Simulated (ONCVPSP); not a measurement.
# Fr: variants of one ONCV potential, part 3 of 3

Aim: generate and test one potential in full, then change one design choice at a time and see what happens to hardness, ghosts and transferability.

ONCVPSP 4.0.1.1 (patched build); first potential PBEsol, scalar-relativistic. Earlier steps stand in the parts before.

## (7) Changed: core correction Teter function, fcfact 3.5, rcfact 1.5 (was none)

The input, Fr.dat:

```
# ATOM AND REFERENCE CONFIGURATION
# atsym  z   nc   nv     iexc    psfile
  Fr 87.00   13    3  -116133      upf
#
#   n    l    f
    1    0    2.00
    2    0    2.00
    2    1    6.00
    3    0    2.00
    3    1    6.00
    3    2   10.00
    4    0    2.00
    4    1    6.00
    4    2   10.00
    4    3   14.00
    5    0    2.00
    5    1    6.00
    5    2   10.00
    6    0    2.00
    6    1    6.00
    7    0    1.00
#
# PSEUDOPOTENTIAL AND OPTIMIZATION
# lmax
    2
#
#   l,   rc,      ep,       ncon, nbas, qcut
    0    3.25    0.00    3    6    3.60
    1    3.15    0.00    4    8    3.90
    2    3.10    0.13    5    8    3.60
#
# LOCAL POTENTIAL
# lloc, lpopt,  rc(5),   dvloc0
    4    3    2.05    3.00
#
# VANDERBILT-KLEINMAN-BYLANDER PROJECTORs
# l, nproj, debl
    0    2    1.10
    1    2    1.80
    2    2    3.10
#
# MODEL CORE CHARGE
# icmod, fcfact, rcfact
    3    3.50    1.50
#
# LOG DERIVATIVE ANALYSIS
# epsh1, epsh2, depsh
   -3.00    5.00    0.02
#
# OUTPUT GRID
# rlmax, drl
    6.00    0.01
#
# TEST CONFIGURATIONS
# ncnf
    4
# nvcnf
#   n    l    f
    3
    6    0    2.00
    6    1    6.00
    7    0    0.00
#
    3
    6    0    2.00
    6    1    6.00
    7    0    0.50
#
    4
    6    0    2.00
    6    1    6.00
    7    0    0.00
    7    1    1.00
#
    3
    6    0    2.00
    6    1    5.00
    7    0    1.00
#
```

Command:

```console
$ oncvpsp.x < Fr.dat > Fr.out
```

Output in Fr.out (without the consistency checks and plot data):

```text
ONCVPSP  (Optimized Norm-Conservinng Vanderbilt PSeudopotential)
scalar-relativistic version 4.0.1.1, modified

[... all-electron levels as in step 2 ...]

Begin loop to  construct optimized pseudo wave functions
and semi-local pseudopoentials for all angular momenta

Calculating optimized projector #   1

 for l=   0

    Fraction of norm inside rc  0.983459
    Optimizing pswf for qcut=   3.60 a_B^-1,  ecut=   6.50 Ha
    Residual kinetic energy error=  1.16D-06 Ha

    Energy error per electron        Cutoff
         Ha          eV             Ha
         0.01000     0.27211        1.47
         0.00100     0.02721        2.39
         0.00010     0.00272        4.44
         0.00001     0.00027        5.41

Calculating optimized projector #   2

 for l=   0

    Fraction of norm inside rc  0.097618
    Optimizing pswf for qcut=   3.60 a_B^-1,  ecut=   6.50 Ha
    Residual kinetic energy error=  2.20D-06 Ha

    Energy error per electron        Cutoff
         Ha          eV             Ha
         0.01000     0.27211        1.17
         0.00100     0.02721        1.96
         0.00010     0.00272        4.66
         0.00001     0.00027        5.75

   Wellstate for l =  1  n =  8
     eigenvalue =   1.3500
     asymptotic potential =   1.8500
     half-point radius =  4.8950

Calculating optimized projector #   1

 for l=   1

    Fraction of norm inside rc  0.870957
    Optimizing pswf for qcut=   3.90 a_B^-1,  ecut=   7.59 Ha
    Residual kinetic energy error=  2.39D-06 Ha

    Energy error per electron        Cutoff
         Ha          eV             Ha
         0.01000     0.27211        2.25
         0.00100     0.02721        3.05
         0.00010     0.00272        4.75
         0.00001     0.00027        6.84

Calculating optimized projector #   2

 for l=   1

    Fraction of norm inside rc  0.293891
    Optimizing pswf for qcut=   3.90 a_B^-1,  ecut=   7.59 Ha
    Residual kinetic energy error=  1.05D-04 Ha

    Energy error per electron        Cutoff
         Ha          eV             Ha
         0.01000     0.27211        3.42
         0.00100     0.02721        5.33
         0.00010     0.00272        7.92
         0.00001     0.00027       25.12

   Wellstate for l =  2  n =  7
     eigenvalue =   0.1300
     asymptotic potential =   0.6300
     half-point radius = 15.0938

   Wellstate for l =  2  n =  9
     eigenvalue =   3.2300
     asymptotic potential =   3.7300
     half-point radius =  4.9503

Calculating optimized projector #   1

 for l=   2

    Fraction of norm inside rc  0.162039
    Optimizing pswf for qcut=   3.61 a_B^-1,  ecut=   6.50 Ha
    Residual kinetic energy error=  1.29D-05 Ha

    Energy error per electron        Cutoff
         Ha          eV             Ha
         0.01000     0.27211        1.61
         0.00100     0.02721        2.49
         0.00010     0.00272        3.66
         0.00001     0.00027        7.28

Calculating optimized projector #   2

 for l=   2

    Fraction of norm inside rc  0.221569
    Optimizing pswf for qcut=   3.61 a_B^-1,  ecut=   6.50 Ha
    Residual kinetic energy error=  1.10D-02 Ha

    Energy error per electron        Cutoff
         Ha          eV             Ha
         0.01000     0.27211        6.39
         0.00100     0.02721       11.06
         0.00010     0.00272       23.81
         0.00001     0.00027       27.22

Construct Vanderbilt / Kleinmman-Bylander projectors

B matrix Hermiticity error, ll=   0
   1   2    5.3072E-05

  Orthonormal projector coefficients  5.4309E-01 -4.0679E-01

B matrix Hermiticity error, ll=   1
   1   2   -1.4331E-04

  Orthonormal projector coefficients  2.3220E+00  5.5116E-01

B matrix Hermiticity error, ll=   2
   1   2   -6.5540E-05

  Orthonormal projector coefficients  1.1408E+00  4.0093E-01

Model core correction analysis
  based on d2Exc/dn_idn_j

d2excae - all-electron derivatives

   -2.177828D-02   -1.694545D-02   -1.178171D-03
   -1.694541D-02   -1.897151D-02   -3.482568D-03
   -1.177177D-03   -3.477998D-03   -3.272834D-02

d2excps - pseudofunction derivatives with no core correction

   -3.853215D-02   -2.194205D-02   -2.387713D-03
   -2.194360D-02   -2.153665D-02   -3.807101D-03
   -2.387316D-03   -3.802514D-03   -3.282233D-02

rms 2nd derivative error    6.149677E-03

rmatch, rhocmatch    1.5461    1.6200

Teter function model core charge with specified parameters

d2excps - pseudofunction derivatives with core correction

   -2.246673D-02   -1.515579D-02   -1.469848D-03
   -1.515570D-02   -1.728540D-02   -3.540891D-03
   -1.468874D-03   -3.536341D-03   -3.272801D-02

rms 2nd derivative error    1.048803E-03

Pseudoatom total energy  -19.896640

Diagnostic tests using Vanderbilt-Kleinman-Bylander pseudopotentials
  1 or more projectors used as specified by nproj input data

   l    rcore       rmatch      e in        delta e   norm test  slope test

   0   3.2657132   3.3648674  -1.0485650   0.0000013   1.0001287   1.0001219
   0   3.2657132   3.3648674  -0.0797454   0.0000016   1.0000248   0.9999849

   1   3.1505775   3.2462358  -0.4499708  -0.0000002   1.0000568   1.0000592
   1   3.1505775   3.2462358   1.3500292   0.0000101   1.0002107   1.0002107

   2   3.1131081   3.2076288   0.1300000   0.0000008   1.0000286   1.0000286
   2   3.1131081   3.2076288   3.2300000   0.0000124   1.0001310   1.0001310

 Testing for bound ghosts
   n   l    E NL Schr. Eq   E Basis Diag.   E Cutoff

   1   0       -1.048564       -1.048455     12.17
   2   0       -0.079744       -0.071040     12.17

   2   1       -0.449971       -0.449965     30.60

   3   2       -0.007607        0.011806     35.48

 Testing for highly-localized positive-energy ghosts
       l    <radius>/rc     E Basis Diag.   E Cutoff

Test configuration 0

   n   l     f        eae           eps        diff
   1   0  2.0000-3725.89292583
   2   0  2.0000 -681.61315925
   2   1  6.0000 -575.97132875
   3   0  2.0000 -168.12708931
   3   1  6.0000 -138.37012183
   3   2 10.0000 -110.37925153
   4   0  2.0000  -40.66251118
   4   1  6.0000  -30.92702658
   4   2 10.0000  -20.40250219
   4   3 14.0000   -8.97504346
   5   0  2.0000   -8.15062782
   5   1  6.0000   -5.27366543
   5   2 10.0000   -2.11730889
   6   0  2.0000   -1.04856500   -1.04856375    1.25D-06
   6   1  6.0000   -0.44997080   -0.44997098   -1.78D-07
   7   0  1.0000   -0.07974543   -0.07974384    1.59D-06

    Total energies and differences
      AE_ref= -2.42524199D+04  AE_tst= -2.42524199D+04  dif=  0.00D+00
      PS_ref= -1.98966402D+01  PS_tst= -1.98966402D+01  dif=  2.84D-14
      PSP excitation error= -2.84D-14

Test configuration 1

   n   l     f        eae           eps        diff
   1   0  2.0000-3726.08800031
   2   0  2.0000 -681.80819298
   2   1  6.0000 -576.16634395
   3   0  2.0000 -168.32215060
   3   1  6.0000 -138.56517940
   3   2 10.0000 -110.57431086
   4   0  2.0000  -40.85754523
   4   1  6.0000  -31.12204959
   4   2 10.0000  -20.59751623
   4   3 14.0000   -9.17005460
   5   0  2.0000   -8.34547495
   5   1  6.0000   -5.46841937
   5   2 10.0000   -2.31187002
   6   0  2.0000   -1.24264738   -1.24320591   -5.59D-04
   6   1  6.0000   -0.64120160   -0.64113219    6.94D-05

    Total energies and differences
      AE_ref= -2.42524199D+04  AE_tst= -2.42522740D+04  dif=  1.46D-01
      PS_ref= -1.98966402D+01  PS_tst= -1.97506526D+01  dif=  1.46D-01
      PSP excitation error= -5.52D-05

Test configuration 2

   n   l     f        eae           eps        diff
   1   0  2.0000-3725.98442620
   2   0  2.0000 -681.70464425
   2   1  6.0000 -576.06280693
   3   0  2.0000 -168.21858461
   3   1  6.0000 -138.46161576
   3   2 10.0000 -110.47074608
   4   0  2.0000  -40.75399664
   4   1  6.0000  -31.01850798
   4   2 10.0000  -20.49398029
   4   3 14.0000   -9.06652049
   5   0  2.0000   -8.24204451
   5   1  6.0000   -5.36504755
   5   2 10.0000   -2.20861867
   6   0  2.0000   -1.13973534   -1.13991309   -1.78D-04
   6   1  6.0000   -0.54016417   -0.54011190    5.23D-05
   7   0  0.5000   -0.14481288   -0.14484461   -3.17D-05

    Total energies and differences
      AE_ref= -2.42524199D+04  AE_tst= -2.42523640D+04  dif=  5.59D-02
      PS_ref= -1.98966402D+01  PS_tst= -1.98407434D+01  dif=  5.59D-02
      PSP excitation error= -8.99D-06

Test configuration 3

   n   l     f        eae           eps        diff
   1   0  2.0000-3725.94870823
   2   0  2.0000 -681.66897305
   2   1  6.0000 -576.02711869
   3   0  2.0000 -168.18297198
   3   1  6.0000 -138.42600092
   3   2 10.0000 -110.43513146
   4   0  2.0000  -40.71840415
   4   1  6.0000  -30.98291355
   4   2 10.0000  -20.45838510
   4   3 14.0000   -9.03092764
   5   0  2.0000   -8.20644821
   5   1  6.0000   -5.32942748
   5   2 10.0000   -2.17296827
   6   0  2.0000   -1.10429466   -1.10483383   -5.39D-04
   6   1  6.0000   -0.50375069   -0.50376080   -1.01D-05
   7   1  1.0000   -0.04619898   -0.04618604    1.29D-05

    Total energies and differences
      AE_ref= -2.42524199D+04  AE_tst= -2.42523614D+04  dif=  5.85D-02
      PS_ref= -1.98966402D+01  PS_tst= -1.98380188D+01  dif=  5.86D-02
      PSP excitation error= -9.04D-05

Test configuration 4

   n   l     f        eae           eps        diff
   1   0  2.0000-3726.25494372
   2   0  2.0000 -681.97344776
   2   1  6.0000 -576.33176611
   3   0  2.0000 -168.48647165
   3   1  6.0000 -138.72950872
   3   2 10.0000 -110.73863590
   4   0  2.0000  -41.02115835
   4   1  6.0000  -31.28558108
   4   2 10.0000  -20.76095613
   4   3 14.0000   -9.33340552
   5   0  2.0000   -8.50693992
   5   1  6.0000   -5.62932428
   5   2 10.0000   -2.47075471
   6   0  2.0000   -1.38021893   -1.38458767   -4.37D-03
   6   1  5.0000   -0.75768079   -0.76022355   -2.54D-03
   7   0  1.0000   -0.27470617   -0.27460686    9.93D-05

    Total energies and differences
      AE_ref= -2.42524199D+04  AE_tst= -2.42518202D+04  dif=  6.00D-01
      PS_ref= -1.98966402D+01  PS_tst= -1.92953961D+01  dif=  6.01D-01
      PSP excitation error= -1.52D-03
```

Wall time 6 s (1 thread of AMD EPYC 9R45, shared host).

Energies count from the reference configuration 6s2 6p6 7s1; the error is all-electron less pseudo.

```tsv
valence configuration	charge	ΔE all-electron (eV)	error AE − PS (meV)
6s2 6p6 7s0	+1	3.971	-1.5
6s2 6p6 7s0.5	+0.5	1.521	-0.2
6s2 6p6 7s0 7p1	0	1.593	-2.5
6s2 6p5 7s1	+1	16.319	-41
```

Compared with the first run, the loose cutoff stays at 3.0 Ha, the largest test error goes from -26 to -41 meV and there is no bound ghost. The cutoff and ghost tests hold the potential at its reference, so a core or compensation setting can't move them.

## (8) Comparison

The summary covers parts 1 to 3.

Cutoffs, loose and tight: the cutoffs (Ha) at which the residual kinetic energy of the hardest occupied pseudo-wave falls to 1 and 0.1 mHa per electron; empty and scattering waves don't count. The number of plane waves in a given cell goes as the cutoff to the power 3/2; it is given for the loose cutoff, relative to the first potential. Test errors are all-electron less pseudo. The phase difference is the largest within 0.5 Ha of zero, over the channels with partial waves. The table holds 3 more runs of the series, not printed above.

| change | outcome | cutoff, loose | cutoff, tight | plane waves, relative | bound ghosts | largest test error (meV) | phase difference near zero (rad) |
| --- | --- | --- | --- | --- | --- | --- | --- |
| first potential | generated | 3.0 Ha | 4.8 Ha | 1.00 | none | -26 | 0.006 |
| local potential polynomial inside 2.05 bohr (lpopt 3, dvloc0 4.5 Ha) | generated | 3.0 Ha | 4.8 Ha | 1.00 | none | -27 | 0.004 |
| core correction Teter function, fcfact 3.5, rcfact 1.5 (was none) | generated | 3.0 Ha | 4.8 Ha | 1.00 | none | -41 | 0.006 |
| p: rc 3.15 → 2.38 bohr | generated | 7.0 Ha | 26 Ha | 3.44 | none | -11 | 0.006 |
| p: ncon 4 → 3, nbas 8 → 7 | generated | 3.1 Ha | 4.7 Ha | 1.05 | none | -29 | 0.006 |
| all radii scaled by 1.10 (s 3.56, p 3.46, d 3.40 bohr); local potential polynomial inside 2.24 bohr (lpopt 3, dvloc0 3 Ha) | generated | 3.2 Ha | 3.9 Ha | 1.08 | none | -32 | 0.014 |

In words: 3 of the potentials share the lowest cutoff, 3.0 Ha; the highest cutoff read, 7.0 Ha, costs 3.4 times the plane waves. Among those with the same tests, the variant "p: rc 3.15 → 2.38 bohr" has the smallest worst error, -11 meV.

The first potential by itself. The worst unpolarised test, 6s2 6p5 7s1, is off by 26 meV on 16.3 eV; by total energies transferability rates as fair. It counts as soft on the atom at that tolerance, with 3.0 Ha needed at the looser tolerance. At the looser tolerance the 6p wave is the slowest; 6s needs 2 Ha. No bound ghost shows below the valence levels.
